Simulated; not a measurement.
# Sr2NiOsO6: one candidate structure, part 2 of 3

Where does Sr2NiOsO6 go from the start given, K2NaScF6 type (Fm-3m, No. 225)?

DFT PBE, scalar-relativistic, plane waves, PAW. Earlier steps stand in the parts before.

**3. A loose first relaxation**

File input.yaml:

```yaml
crystal:
  lattice:
    - [0.0, 3.9259714309, 3.9259714309]
    - [3.9259714309, 0.0, 3.9259714309]
    - [3.9259714309, 3.9259714309, 0.0]
  atoms:
    - { symbol: Sr, position: [0.25, 0.25, 0.25] }
    - { symbol: Sr, position: [0.75, 0.75, 0.75] }
    - { symbol: Ni, position: [0.5, 0.5, 0.5], spin: 1.73 }
    - { symbol: Os, position: [0.0, 0.0, 0.0], spin: 0.75 }
    - { symbol: O, position: [0.7658, 0.2342, 0.2342], spin: 0.13 }
    - { symbol: O, position: [0.2342, 0.7658, 0.2342], spin: 0.13 }
    - { symbol: O, position: [0.2342, 0.7658, 0.7658], spin: 0.13 }
    - { symbol: O, position: [0.7658, 0.2342, 0.7658], spin: 0.13 }
    - { symbol: O, position: [0.2342, 0.2342, 0.7658], spin: 0.13 }
    - { symbol: O, position: [0.7658, 0.7658, 0.2342], spin: 0.13 }
basis:
  ecutwfc: 420
kpoints:
  mp_grid: { grid: [4, 4, 4] }
hamiltonian:
  xc: pbe
scf:
  occupations: { method: gaussian, width: 0.1 }
  lower_state_search: "off"
output:
  forces: true
  stress: true
  eigenvalues: true
  populations: true
magnetization:
  spin_polarized: true
relax:
  adjacent_minimum: "off"
  f_tol: 0.04
  max_steps: 70
  cell: { stress_tol: 0.4 }
```

Command:

```console
$ dft run input.yaml --threads 1 --pin off --max-ram 2560MiB --backend cpu --events-out ev --progress --plain --runs-dir out
```

The log of the run:

```text
Warning: RAYON_NUM_THREADS=1 ignored (pool sized by the plan → 1); use --threads N
Engine: dft, aarch64-unknown-linux-gnu
Pseudopotentials: kind: paw
Pseudopotential: Sr, paw, valence charge 10, recommended cutoff 420 eV (normal), Sr.paw
Pseudopotential: Ni, paw, valence charge 18, recommended cutoff 420 eV (normal), Ni.paw
Pseudopotential: Os, paw, valence charge 16, recommended cutoff 420 eV (normal), Os.paw
Pseudopotential: O, paw, valence charge 6, recommended cutoff 420 eV (normal), O.paw
Functional definition: PBE
  parameter kappa = 0.804
  parameter beta = 0.06672455060314922
  exchange = pbe_x(kappa = kappa, mu = beta*pi^2/3)
  correlation = pbe_c(beta = beta)
Crystal: 10 atoms, lattice volume = 121.024 Å³
Basis set: ecut = 420 eV, 2421 PW (Γ), exchange–correlation on 80×80×80 points (8 copies of the dense FFT grid, shifted against one another)
Bands: 57, of which v1, the nominal top of the filled ones, is band 45 counted from 1 (44 counted from 0)
Symmetry: 48 space group operations
Space group: Fm-3m (ITA 225), of the structure as read, at distance tolerance 4.9e-5 Å
Magnetic group: BNS 225.116 (UNI 1618), of the structure as read, at distance tolerance 4.9e-5 Å
k-points: 8 of 64
Non-local potential: Sr, projectors of the file, l = 0: 3, l = 1: 2, l = 2: 2
Non-local potential: Ni, projectors of the file, l = 0: 3, l = 1: 2, l = 2: 3, l = 3: 1
Non-local potential: Os, projectors of the file, l = 0: 3, l = 1: 2, l = 2: 2, l = 3: 1
Non-local potential: O, projectors of the file, l = 0: 2, l = 1: 2, l = 2: 1
PAW form: soft (Blöchl's): semilocal exchange-correlation on the pseudo side does not see the compensation charge
PAW one-centre angular grid: Sr, 110 points (default); XC on 64 Gauss nodes
PAW one-centre angular grid: Ni, 590 points (default); XC on 64 Gauss nodes
PAW one-centre angular grid: Os, 590 points (default); XC on 64 Gauss nodes
PAW one-centre angular grid: O, 110 points (default); XC on 64 Gauss nodes
Initial density: superposition of atomic densities (chi_scale 0.1, normalization cell, long waves kept (reshape's long-wave potential 0.01 eV rms))
Starting moments: Σ|m| = 3.26 μB on 8 of 10 sites
Initial wavefunctions: pseudopotential atomic-orbital guess
Functional: x = pbe(κ = 0.804, μ = 0.2195149727645171), c = pbe(β = 0.06672455060314922)
SCF iter   1: F=—  HF=-27734.484545 eV  |F-HF|=—  |Δ(HF+E_count)|=         —  Δρ=1.91e-1 (↑8.28e-2 ↓1.91e-1)  dr2=9.58e1  dr2_m=5.83e0  M=0.000 μB ∫|m|=0.209 μB  β_m=0.30  ethr=3.10e-3  ⟨swp⟩=9.2  Hψ=4235  notcnv=0
preconditioner: auto → Resta (q_TF=auto, 2.597 Å⁻¹)  ε∞=5.2  [insulator: Δε(μ)=2.779 eV  Ē_g=13.838 eV  σ=0.100 eV  W_gap=1.00  n_scr=26 (ndim 8)  ℏωp=28.2 eV  f_vac=0.000  D(μ)=0.00/eV (n_scr^D=0)  ε∞_Penn≈5.2]
spin=Collinear: Resta preconditioning applied to the charge; magnetization (m = ρ↑ − ρ↓) channel mixes plain (no charge-response kernel on spin).
SCF iter   2: F=—  HF=-27724.578482 eV  |F-HF|=—  |Δ(HF+E_count)|=    9.91e0  Δρ=2.75e-1 (↑1.16e-1 ↓2.75e-1)  dr2=1.76e2  dr2_m=7.79e0  M=3.754 μB ∫|m|=3.758 μB  β_m=0.30  ethr=3.10e-3  ⟨swp⟩=4.0  Hψ=2134  notcnv=0  defer=86
preconditioner: auto → Kerker (q_TF=auto, 2.597 Å⁻¹)  [metal: Δε(μ)=0.029 eV  Ē_g=13.106 eV  σ=0.100 eV  W_gap=0.16  n_scr=26 (ndim 8)  ℏωp=28.2 eV  f_vac=0.000  D(μ)=6.70/eV (n_scr^D=58)]
spin=Collinear: Kerker preconditioning applied to the charge; magnetization (m = ρ↑ − ρ↓) channel mixes plain (no charge-response kernel on spin).
SCF iter   3: F=—  HF=-27724.597123 eV  |F-HF|=—  |Δ(HF+E_count)|=   1.86e-2  Δρ=1.64e-1 (↑4.96e-2 ↓1.64e-1)  dr2=5.43e1  dr2_m=5.90e0  M=0.000 μB ∫|m|=0.210 μB  β_m=0.30  ethr=3.10e-3  ⟨swp⟩=3.4  Hψ=2307  notcnv=0  defer=50
SCF iter   4: F=—  HF=-27719.887984 eV  |F-HF|=—  |Δ(HF+E_count)|=    4.71e0  Δρ=1.36e-1 (↑4.28e-2 ↓1.36e-1)  dr2=3.45e1  dr2_m=3.32e0  M=3.545 μB ∫|m|=3.546 μB  β_m=1.00  ethr=3.10e-3  ⟨swp⟩=3.6  Hψ=2011  notcnv=0  defer=82
SCF iter   5: F=—  HF=-27720.007175 eV  |F-HF|=—  |Δ(HF+E_count)|=   1.19e-1  Δρ=1.81e-1 (↑3.77e-2 ↓1.81e-1)  dr2=3.36e1  dr2_m=1.11e1  M=0.144 μB ∫|m|=0.337 μB  β_m=0.30  ethr=3.10e-3  ⟨swp⟩=3.5  Hψ=2017  notcnv=0  defer=56
SCF iter   6: F=—  HF=-27718.756571 eV  |F-HF|=—  |Δ(HF+E_count)|=    1.25e0  Δρ=3.03e-2 (↑1.63e-2 ↓3.03e-2)  dr2=1.67e0  dr2_m=2.20e-1  M=3.193 μB ∫|m|=3.197 μB  β_m=1.00  ethr=3.10e-3  ⟨swp⟩=2.8  Hψ=1911  notcnv=0  defer=61
SCF iter   7: F=—  HF=-27718.902566 eV  |F-HF|=—  |Δ(HF+E_count)|=   1.46e-1  Δρ=2.10e-2 (↑1.80e-2 ↓2.10e-2)  dr2=1.50e0  dr2_m=5.50e-2  M=3.642 μB ∫|m|=3.652 μB  β_m=1.00  ethr=1.86e-3  ⟨swp⟩=2.2  Hψ=1099  notcnv=0  defer=51
SCF iter   8: F=—  HF=-27719.096341 eV  |F-HF|=—  |Δ(HF+E_count)|=   1.94e-1  Δρ=1.41e-2 (↑1.41e-2 ↓7.70e-3)  dr2=6.28e-1  dr2_m=1.69e-2  M=3.718 μB ∫|m|=3.735 μB  β_m=0.30  ethr=1.66e-3  ⟨swp⟩=1.8  Hψ=932  notcnv=0  defer=51
SCF iter   9: F=—  HF=-27719.236778 eV  |F-HF|=—  |Δ(HF+E_count)|=   1.40e-1  Δρ=1.11e-2 (↑1.11e-2 ↓3.95e-3)  dr2=2.59e-1  dr2_m=2.03e-2  M=3.692 μB ∫|m|=3.712 μB  β_m=0.30  ethr=6.97e-4  ⟨swp⟩=1.7  Hψ=1078  notcnv=0  defer=52
Mixer restart at iter 9: flushing history
spin-set hold released at iteration 9 (site moments contracting): the magnetisation degrees of freedom join the quasi-Newton model from the next iteration; the mixer history was flushed
SCF iter  10: F=—  HF=-27719.311477 eV  |F-HF|=—  |Δ(HF+E_count)|=   7.47e-2  Δρ=1.77e-2 (↑5.05e-3 ↓1.77e-2)  dr2=1.63e-1  dr2_m=1.36e-1  M=3.412 μB ∫|m|=3.439 μB  β_m=0.27  ethr=2.87e-4  ⟨swp⟩=2.0  Hψ=1394  notcnv=0  defer=52
SCF iter  11: F=—  HF=-27719.327400 eV  |F-HF|=—  |Δ(HF+E_count)|=   1.59e-2  Δρ=6.06e-3 (↑6.06e-3 ↓2.16e-3)  dr2=5.84e-2  dr2_m=1.10e-2  M=3.658 μB ∫|m|=3.681 μB  β_m=0.20  ethr=1.81e-4  ⟨swp⟩=2.0  Hψ=1190  notcnv=0  defer=53
SCF iter  12: F=—  HF=-27719.362040 eV  |F-HF|=—  |Δ(HF+E_count)|=   3.46e-2  Δρ=3.57e-3 (↑3.57e-3 ↓1.66e-3)  dr2=1.92e-2  dr2_m=5.00e-3  M=3.654 μB ∫|m|=3.679 μB  β_m=0.44  ethr=6.49e-5  ⟨swp⟩=1.3  Hψ=854  notcnv=0  defer=53
SCF iter  13: F=—  HF=-27719.383486 eV  |F-HF|=—  |Δ(HF+E_count)|=   2.14e-2  Δρ=7.80e-4 (↑7.80e-4 ↓5.61e-4)  dr2=2.18e-3  dr2_m=1.97e-4  M=3.659 μB ∫|m|=3.688 μB  β_m=0.45  ethr=2.13e-5  ⟨swp⟩=2.0  Hψ=1570  notcnv=0  defer=53
SCF iter  14: F=—  HF=-27719.383919 eV  |F-HF|=—  |Δ(HF+E_count)|=   4.33e-4  Δρ=3.04e-4 (↑1.51e-4 ↓3.04e-4)  dr2=2.16e-4  dr2_m=2.59e-5  M=3.655 μB ∫|m|=3.685 μB  β_m=0.72  ethr=2.42e-6  ⟨swp⟩=2.0  Hψ=1316  notcnv=0  defer=53
SCF iter  15: F=—  HF=-27719.383870 eV  |F-HF|=—  |Δ(HF+E_count)|=   4.81e-5  Δρ=2.18e-4 (↑1.22e-4 ↓2.18e-4)  dr2=6.22e-5  dr2_m=2.23e-5  M=3.654 μB ∫|m|=3.685 μB  β_m=0.79  ethr=2.40e-7  ⟨swp⟩=2.1  Hψ=1276  notcnv=0  defer=53
SCF iter  16: F=—  HF=-27719.383981 eV  |F-HF|=—  |Δ(HF+E_count)|=   1.10e-4  Δρ=1.53e-4 (↑8.04e-5 ↓1.53e-4)  dr2=2.11e-5  dr2_m=1.16e-5  M=3.654 μB ∫|m|=3.685 μB  β_m=0.89  ethr=6.91e-8  ⟨swp⟩=2.3  Hψ=1201  notcnv=0  defer=53
SCF iter  17: F=—  HF=-27719.383981 eV  |F-HF|=—  |Δ(HF+E_count)|=   3.46e-7  Δρ=2.35e-5 (↑1.79e-5 ↓2.35e-5)  dr2=5.16e-7  dr2_m=3.16e-7  M=3.654 μB ∫|m|=3.685 μB  β_m=0.90  ethr=2.35e-8  ⟨swp⟩=2.3  Hψ=1216  notcnv=0  defer=53
SCF iter  18: F=—  HF=-27719.383981 eV  |F-HF|=—  |Δ(HF+E_count)|=   1.95e-7  Δρ=1.23e-5 (↑4.44e-6 ↓1.23e-5)  dr2=1.91e-7  dr2_m=5.08e-8  M=3.654 μB ∫|m|=3.685 μB  β_m=0.85  ethr=5.74e-10  ⟨swp⟩=2.0  Hψ=1455  notcnv=0  defer=53
iter 19 did not close the SCF: its close was put off until two iterations running show no level that it waits for move by more than its bar (scf_convergence_deferred on its scf_iter line)
SCF iter  19: F=-27719.383981 eV  HF=-27719.383981 eV  |F-HF|=1.44e-9  |Δ(HF+E_count)|=   3.46e-9  Δρ=1.44e-6 (↑1.44e-6 ↓1.17e-6)  dr2=4.88e-9  dr2_m=3.78e-10  M=3.654 μB ∫|m|=3.685 μB  β_m=0.92  ethr=1.11e-10  ⟨swp⟩=12.8  Hψ=3763  notcnv=0
iter 20 did not close the SCF: its close was put off until two iterations running show no level that it waits for move by more than its bar (scf_convergence_deferred on its scf_iter line)
SCF iter  20: F=-27719.383981 eV  HF=-27719.383981 eV  |F-HF|=4.18e-10  |Δ(HF+E_count)|=   1.48e-9  Δρ=8.39e-7 (↑4.68e-7 ↓8.39e-7)  dr2=8.52e-10  dr2_m=3.17e-10  M=3.654 μB ∫|m|=3.685 μB  β_m=0.96  ethr=5.42e-12  ⟨swp⟩=1.2  Hψ=2314  notcnv=0
SCF iter  21: F=-27719.383981 eV  HF=-27719.383981 eV  |F-HF|=5.71e-10  |Δ(HF+E_count)|=  1.71e-10  Δρ=6.94e-7 (↑1.68e-7 ↓6.94e-7)  dr2=6.68e-10  dr2_m=1.23e-10  M=3.654 μB ∫|m|=3.685 μB  ethr=1.00e-12  ⟨swp⟩=1.0  Hψ=1832  notcnv=0
SCF 1 converged in 21 iterations: F = -27719.383981 eV  dr2 = 6.68e-10
relax step   1: F+E_penalty+E_count = -27719.38398120 eV  Δ(F+E_penalty+E_count) = +0.000e0 eV  max|allowed force component| = 3.307e0 eV/Å  Δτ_max = 0.0000 Å  P = +13.416 GPa  Ω = 121.024 Å³  (21 SCF iters, dr2 threshold 1.00e-7 eV, accepted)
[... from here on, the SCF cycles and remarks between the steps are left out ...]
relax step   2: F+E_penalty+E_count = -27720.13414423 eV  Δ(F+E_penalty+E_count) = -7.502e-1 eV  max|allowed force component| = 7.297e-1 eV/Å  Δτ_max = 0.0504 Å  P = -0.394 GPa  Ω = 125.784 Å³  energy of the carried Pulay correction = -1.793e-2 eV  (12 SCF iters, dr2 threshold 1.00e-6 eV, accepted)
relax step   3: F+E_penalty+E_count = -27720.20768632 eV  Δ(F+E_penalty+E_count) = -7.354e-2 eV  max|allowed force component| = 1.310e-2 eV/Å  Δτ_max = 0.0307 Å  P = +1.218 GPa  Ω = 122.693 Å³  energy of the carried Pulay correction = -6.367e-3 eV  (8 SCF iters, dr2 threshold 1.00e-6 eV, accepted)
relax step   4: F+E_penalty+E_count = -27720.20851140 eV  Δ(F+E_penalty+E_count) = -8.251e-4 eV  max|allowed force component| = 2.884e-2 eV/Å  Δτ_max = 0.0013 Å  P = +0.297 GPa  Ω = 123.401 Å³  energy of the carried Pulay correction = -9.042e-3 eV  (6 SCF iters, dr2 threshold 1.00e-6 eV, accepted)
relax step   5: F+E_penalty+E_count = -27720.21933999 eV  Δ(F+E_penalty+E_count) = -1.083e-2 eV  max|allowed force component| = 2.915e-2 eV/Å  Δτ_max = 0.0000 Å  P = +0.429 GPa  Ω = 123.401 Å³  stress off target by 4.29e-1 GPa  SCF on the basis re-selected at this cell (its energy is not comparable with the rows above)  (7 SCF iters)
relax step   6: F+E_penalty+E_count = -27720.21858167 eV  Δ(F+E_penalty+E_count) = +7.583e-4 eV  max|allowed force component| = 8.397e-4 eV/Å  Δτ_max = 0.0018 Å  P = +0.022 GPa  Ω = 123.803 Å³  energy of the carried Pulay correction = -1.487e-3 eV  (6 SCF iters, dr2 threshold 4.59e-7 eV, accepted)
relax step   7: F+E_penalty+E_count = -27720.22112090 eV  Δ(F+E_penalty+E_count) = -2.539e-3 eV  max|allowed force component| = 9.225e-4 eV/Å  Δτ_max = 0.0000 Å  P = +0.034 GPa  Ω = 123.803 Å³  stress off target by 3.37e-2 GPa  SCF on the basis re-selected at this cell (its energy is not comparable with the rows above)  (5 SCF iters)
basis re-selected at this cell: Δ(F+E_penalty+E_count) = -2.539e-3 eV, ΔP = +0.012 GPa vs the last step (what re-selecting the basis moved, of the pressure what is left beyond the Pulay correction that the steps carried, after the strain that the cell walked since its last selection, with what the two solves' SCF thresholds leave and, on support functions, any second-order correction that the steps lacked; it is no measure of the basis error at this ecutwfc). This SCF's stress stands 3.37e-2 GPa from its target on what of the cell is left free (relax.cell.stress_tol is 4.00e-1 GPa) and its largest allowed force component is 9.22e-4 eV/Å (relax.f_tol is 4.00e-2 eV/Å): within both
SCF converged after 5 iterations
Magnetization: 3.9961 μB (46.9980 up, 43.0020 down)
Absolute magnetization: 4.0362 μB (∫|ρ↑−ρ↓|, with the PAW one-centre terms)
Spin contamination: 0.0109 ħ² per cell (⟨S²⟩ above its minimum at these occupations)
Per-site moments (μB) at R_I (Å): [(0.008596333487805377, 1.153991359705071), (0.008596333487805058, 1.1539913597050708), (1.6620270949405014, 0.8350172567186065), (0.8499756032476887, 0.7967486187122057), (0.13447664465620202, 0.7967486187122058), (0.134476644656202, 0.7967486187122057), (0.13447664465620188, 0.7967486187122057), (0.13447664465620193, 0.7967486187122057), (0.13447664465620202, 0.7967486187122058), (0.13447664465620207, 0.7967486187122057)]
Free energy (F): -27720.221121 eV
Harris-Foulkes:  -27720.221121 eV  (|F-HF|=3.15e-9)
Internal energy: -27720.195961 eV  (E = F + TS)
E sigma→0 (E₀):  -27720.208541 eV
Entropy (-TS):   -0.025160 eV (-2.516 meV/atom)
Fermi energy:    11.617408 eV
--- Per-component energies (eV) ---
  E_band       = -739.977370
  E_kinetic    = 2372.585739
  E_local      = -9339.332650  (includes V_loc(G=0)·N_el)
  E_nonlocal   = 1330.979092
  E_hartree    = 3600.688019
  E_xc         = -1138.130401
  E_vxc        = -1278.861669  (∫ρ·V_xc dr)
  E_paw        = -16977.961631  (= ΣΔE_a)
  E_vpaw       = -1026.743010  (= ΣTr[D̂ρ^β])
  E_aug_tail   = 0.015092  (compensation charges beyond the density's cutoff)
  E_ewald      = -7569.039222
  E_smearing   = -0.025160  (= −TS)
  E_closure    = -0.000000  (closes the sum)
  Σ components = -27720.221121   (vs F -27720.221121, Δ=0.00e0)
--- Forces (eV/Å), atoms counted from 1 ---
  atom   1  Sr     0.00000000     0.00000000     0.00000000
  atom   2  Sr    -0.00000000    -0.00000000    -0.00000000
  atom   3  Ni     0.00000000    -0.00000000    -0.00000000
  atom   4  Os    -0.00000000     0.00000000    -0.00000000
  atom   5  O     -0.00092249     0.00000000     0.00000000
  atom   6  O     -0.00000000    -0.00092249    -0.00000000
  atom   7  O      0.00092249    -0.00000000    -0.00000000
  atom   8  O     -0.00000000     0.00092249    -0.00000000
  atom   9  O      0.00000000     0.00000000    -0.00092249
  atom  10  O     -0.00000000    -0.00000000     0.00092249
  max |Σ_I F_I| component: 1.66e-17 eV/Å
--- Stress (GPa, compression-positive) ---
        0.033698      -0.000000      -0.000000
       -0.000000       0.033698      -0.000000
       -0.000000      -0.000000       0.033698
  P = ⅓ Tr σ = 0.0337 GPa (0.337 kbar)
--- Band table (eV; the first three rows and the last of 16) ---
  k-point 0 ↑: bands = ["-93.4916", "-77.0898", "-53.8562", "-53.8562", "-53.8562", "-36.5632", "-36.5632", "-36.5632", "-22.6403", "-22.5890", "-7.8982", "-6.8247", "-6.8247", "-6.4398", "-6.4398", "-6.4398", "-4.8517", "-4.8517", "-4.8517", "-4.6192", "-4.6192", "-4.6192", "3.7220", "4.3211", "4.3211", "5.1773", "5.1773", "5.1773", "6.6059", "6.6059", "6.6059", "8.6261", "8.6261", "8.6261", "8.7925", "8.7925", "8.7925", "9.1431", "9.1431", "9.3157", "9.3157", "9.3157", "9.9067", "9.9067", "9.9067", "11.4834", "11.4834", "11.4834", "15.5807", "15.5807", "15.6778", "16.9213", "16.9213", "16.9213", "16.9768", "16.9768", "18.3427"]
[... 3 lines left out ...]
--- Relaxed structure (5 steps of the walk, 5 accepted, 2 SCFs on fresh bases) ---
  F+E_penalty+E_count = -27720.22112090 eV   max|allowed force component| = 9.225e-4 eV/Å   (the final SCF, on the basis selected at the relaxed cell)
  cell:  # Å, volume = 123.8031 Å³
    - [1.2674737914150063e-33, 3.9557960616504544, 3.9557960616504544]
    - [3.9557960616504544, -6.62398362508655e-34, 3.9557960616504544]
    - [3.9557960616504544, 3.9557960616504544, 1.5986729753209913e-33]
  atoms:
    - { symbol: Sr, position: [0.25, 0.25, 0.25] }
    - { symbol: Sr, position: [0.75, 0.75, 0.75] }
    - { symbol: Ni, position: [0.5, 0.5, 0.5] }
    - { symbol: Os, position: [-1.9331305234838974e-19, 2.706382732877456e-19, -8.837168107354926e-20] }
    - { symbol: O, position: [0.7558630711952316, 0.24413692880476845, 0.24413692880476845] }
    - { symbol: O, position: [0.24413692880476845, 0.7558630711952316, 0.24413692880476845] }
    - { symbol: O, position: [0.24413692880476845, 0.7558630711952316, 0.7558630711952317] }
    - { symbol: O, position: [0.7558630711952316, 0.24413692880476845, 0.7558630711952317] }
    - { symbol: O, position: [0.24413692880476848, 0.24413692880476848, 0.7558630711952316] }
    - { symbol: O, position: [0.7558630711952316, 0.7558630711952316, 0.24413692880476845] }
--- Löwdin populations: 10 sites ---
  site symbol       q [e]    m [muB]
     0     Sr      8.3057     0.0185
     1     Sr      8.3057     0.0185
     2     Ni     16.7801     1.6042
     3     Os     14.2579     1.2158
     4      O      6.9327     0.1815
     5      O      6.9327     0.1815
     6      O      6.9327     0.1815
     7      O      6.9327     0.1815
     8      O      6.9327     0.1815
     9      O      6.9327     0.1815
  spilling = 0.008382 (of n_electrons = 90.000000)
```

Wall time 65 s (1 thread of Arm Neoverse V1, shared host); peak memory 0.48 GiB.

The steps of the relaxation:

| step | E - E(step 1) (eV/cell) | largest force component (eV/Å) | pressure (GPa) | volume (Å³) |
| --- | --- | --- | --- | --- |
| 1 | 0.0000 | 3.3075 | 13.42 | 121.02 |
| 2 | -0.7502 | 0.7297 | -0.39 | 125.78 |
| 3 | -0.8237 | 0.0131 | 1.22 | 122.69 |
| 4 | -0.8245 | 0.0288 | 0.30 | 123.40 |
| 5 | -0.8354 | 0.0291 | 0.43 | 123.40 |
| 6 | -0.8346 | 0.0008 | 0.02 | 123.80 |
| 7 | -0.8371 | 0.0009 | 0.03 | 123.80 |

Step 1 is the start. Steps 5, 7 each repeat the geometry before them on a plane-wave basis chosen anew, so the energy can jump there without any move.

Lengths and angles in the start's conventional setting:

|  | before | after | change |
| --- | --- | --- | --- |
| a (Å) | 7.852 | 7.912 | +0.8 % |
| b (Å) | 7.852 | 7.912 | +0.8 % |
| c (Å) | 7.852 | 7.912 | +0.8 % |
| volume (Å³/atom) | 12.10 | 12.38 | +2.3 % |
| shortest distance (Å) | 1.839 | 1.932 | +5.0 % |
| space group (0.01 Å) | Fm-3m | Fm-3m | same |

Forces and stress were held to the start's 48 operations: a distortion of lower symmetry was not tested.

Site by site:

```csv
atom,moment in the atom's sphere (μB),Löwdin electrons
Sr1,0.01,8.31
Sr2,0.01,8.31
Ni3,1.66,16.78
Os4,0.85,14.26
O5,0.13,6.93
O6,0.13,6.93
O7,0.13,6.93
O8,0.13,6.93
O9,0.13,6.93
O10,0.13,6.93
```

The Löwdin counts miss 0.75 of the 90 electrons, which the atomic orbitals do not span, so they are no charges.

[end of part 2 of 3]
